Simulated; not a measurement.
**SiC5: one candidate of a structure search**

The task: take a trial cell of SiC5 to zero force and stress.

Method: DFT PBE, scalar-relativistic, plane waves, PAW.

## (1) The structure to begin with

Symmetry: C2/m, No. 12, monoclinic system. Conventional cell: a = 4.596 Å, b = 7.960 Å, c = 4.596 Å, α = 90.00°, β = 109.47°, γ = 90.00°. Si (site symmetry 2/m) has 12 C at 2.65 Å as nearest neighbours. C (site symmetry 2) is surrounded by 9 C at 2.65 Å and 3 Si at 2.65 Å. C (site symmetry 2/m) has 10 C at 2.65 Å and 2 Si at 2.65 Å as nearest neighbours. C (site symmetry 2) has 10 C at 2.65 Å and 2 Si at 2.65 Å as nearest neighbours.

Coordinates:

```xyz
6
Lattice="2.2980 -3.9802 0.0000 2.2980 3.9802 0.0000 -1.5320 0.0000 4.3331" Properties=species:S:1:pos:R:3 pbc="T T T"
Si    2.2980    0.0000    0.0000
C     2.2980   -2.6535    0.0000
C    -0.7660    0.0000    2.1666
C     2.2980    2.6535    0.0000
C     1.5320    1.3267    2.1666
C     1.5320   -1.3267    2.1666
```

The start is an ordering of an alloy on its end members' structure types: elements ordered on the sites of the Pd type, Si/C on Pd (C2/m, No. 12).

## (2) A first look at the guess

File input.yaml:

```yaml
crystal:
  lattice:
    - [2.29799295, -3.98024055, 0.0]
    - [2.29799295, 3.98024055, 0.0]
    - [-1.5319953, 0.0, 4.33313707]
  atoms:
    - { symbol: Si, position: [0.5, 0.5, 0.0] }
    - { symbol: C, position: [0.83333333, 0.16666667, 0.0] }
    - { symbol: C, position: [0.0, 0.0, 0.5] }
    - { symbol: C, position: [0.16666667, 0.83333333, 0.0] }
    - { symbol: C, position: [0.33333333, 0.66666667, 0.5] }
    - { symbol: C, position: [0.66666667, 0.33333333, 0.5] }
basis:
  ecutwfc: 420
kpoints:
  mp_grid: { grid: [4, 4, 4] }
hamiltonian:
  xc: pbe
scf:
  occupations: { method: gaussian, width: 0.1 }
  lower_state_search: "off"
output:
  forces: true
  stress: true
  eigenvalues: true
```

Launch:

```bash
$ dft run input.yaml --threads 1 --pin off --max-ram 2560MiB --backend cpu --events-out ev --progress --plain --runs-dir out
```

The program printed, shortened:

```text
Warning: RAYON_NUM_THREADS=1 ignored (pool sized by the plan → 1); use --threads N
[...]
Pseudopotentials: kind: paw
Pseudopotential: Si, paw, valence charge 4, recommended cutoff 420 eV (normal), Si.paw
Pseudopotential: C, paw, valence charge 4, recommended cutoff 420 eV (normal), C.paw
Functional definition: PBE
[...]
Crystal: 6 atoms, lattice volume = 79.267 Å³
Basis set: ecut = 420 eV, 1553 PW (Γ), exchange–correlation on 64×64×64 points (8 copies of the dense FFT grid, shifted against one another)
Bands: 18, of which v1, the nominal top of the filled ones, is band 12 counted from 1 (11 counted from 0)
Symmetry: 4 space group operations
Space group: C2/m (ITA 12), of the structure as read, at distance tolerance 4.3e-5 Å
[...]
--- Forces (eV/Å), atoms counted from 1 ---
  atom   1  Si     0.00000000     0.00000000     0.00000000
  atom   2  C      0.00000000     0.04559718     0.00000000
  atom   3  C      0.00000000     0.00000000     0.00000000
  atom   4  C     -0.00000000    -0.04559718    -0.00000000
  atom   5  C     -0.00000000    -0.24147743    -0.00000000
  atom   6  C      0.00000000     0.24147743     0.00000000
[...]
--- Stress (GPa, compression-positive) ---
      -26.019213       0.000000      -1.213661
        0.000000     -27.546101       0.000000
       -1.213661       0.000000     -28.849614
  P = ⅓ Tr σ = -27.4716 GPa (-274.716 kbar)
--- Band table (eV; the first three rows and the last of 24) ---
  k-point 0: bands = ["-8.5772", "-3.8661", "-2.7348", "-2.6844", "-2.6427", "-0.1212", "0.2937", "1.5999", "1.6631", "2.6372", "2.7232", "2.7790", "2.9550", "4.5638", "4.6769", "5.9345", "6.6411", "7.0123"]
[...]
```

Run time: 4.1 s. Hardware: 1 thread of Intel Xeon at 2.50GHz (Skylake/Cascade Lake), shared host; peak memory 0.35 GiB.

From the probe: pressure -27.5 GPa, largest force 0.24 eV/Å, gap on this mesh none (metal). A cheap, loose relaxation comes first.

## (3) Spin check on a coarse mesh

File input.yaml:

```yaml
crystal:
  lattice:
    - [2.29799295, -3.98024055, 0.0]
    - [2.29799295, 3.98024055, 0.0]
    - [-1.5319953, 0.0, 4.33313707]
  atoms:
    - { symbol: Si, position: [0.5, 0.5, 0.0] }
    - { symbol: C, position: [0.83333333, 0.16666667, 0.0], spin: 1.0 }
    - { symbol: C, position: [0.0, 0.0, 0.5], spin: 1.0 }
    - { symbol: C, position: [0.16666667, 0.83333333, 0.0], spin: 1.0 }
    - { symbol: C, position: [0.33333333, 0.66666667, 0.5], spin: 1.0 }
    - { symbol: C, position: [0.66666667, 0.33333333, 0.5], spin: 1.0 }
basis:
  ecutwfc: 420
kpoints:
  mp_grid: { grid: [4, 4, 4] }
hamiltonian:
  xc: pbe
scf:
  occupations: { method: gaussian, width: 0.1 }
  lower_state_search: "off"
output:
  forces: true
  stress: true
  eigenvalues: true
  populations: true
magnetization:
  spin_polarized: true
```

Launch:

```bash
$ dft run input.yaml --threads 1 --pin off --max-ram 2560MiB --backend cpu --events-out ev --progress --plain --runs-dir out
```

The program printed, shortened:

```text
[...]
SCF converged after 23 iterations
Magnetization: -0.0000 μB (12.0000 up, 12.0000 down)
Absolute magnetization: 0.0000 μB (∫|ρ↑−ρ↓|, with the PAW one-centre terms)
Spin contamination: 0.0000 ħ² per cell (⟨S²⟩ above its minimum at these occupations)
[...]
--- Löwdin populations: 6 sites ---
  site symbol       q [e]    m [muB]
     0     Si      3.2762    -0.0000
     1      C      4.1459    -0.0000
     2      C      4.1107    -0.0000
     3      C      4.1459    -0.0000
     4      C      4.1031    -0.0000
     5      C      4.1031    -0.0000
  spilling = 0.004800 (of n_electrons = 24.000000)
```

Run time: 21 s. Hardware: 1 thread of Intel Xeon at 2.50GHz (Skylake/Cascade Lake), shared host; peak memory 0.39 GiB.

Site by site:

| atom | Löwdin electrons |
| --- | --- |
| Si1 | 3.28 |
| C2 | 4.15 |
| C3 | 4.11 |
| C4 | 4.15 |
| C5 | 4.10 |
| C6 | 4.10 |

The same cell is solved with trial moments on C. The largest site moment that stays is 0.00 μB and the cell's total 0.00 μB. The workflow keeps spin only above 0.25 μB on a site, so the next run goes without spin.

(Part 1 of 4 ends here.)
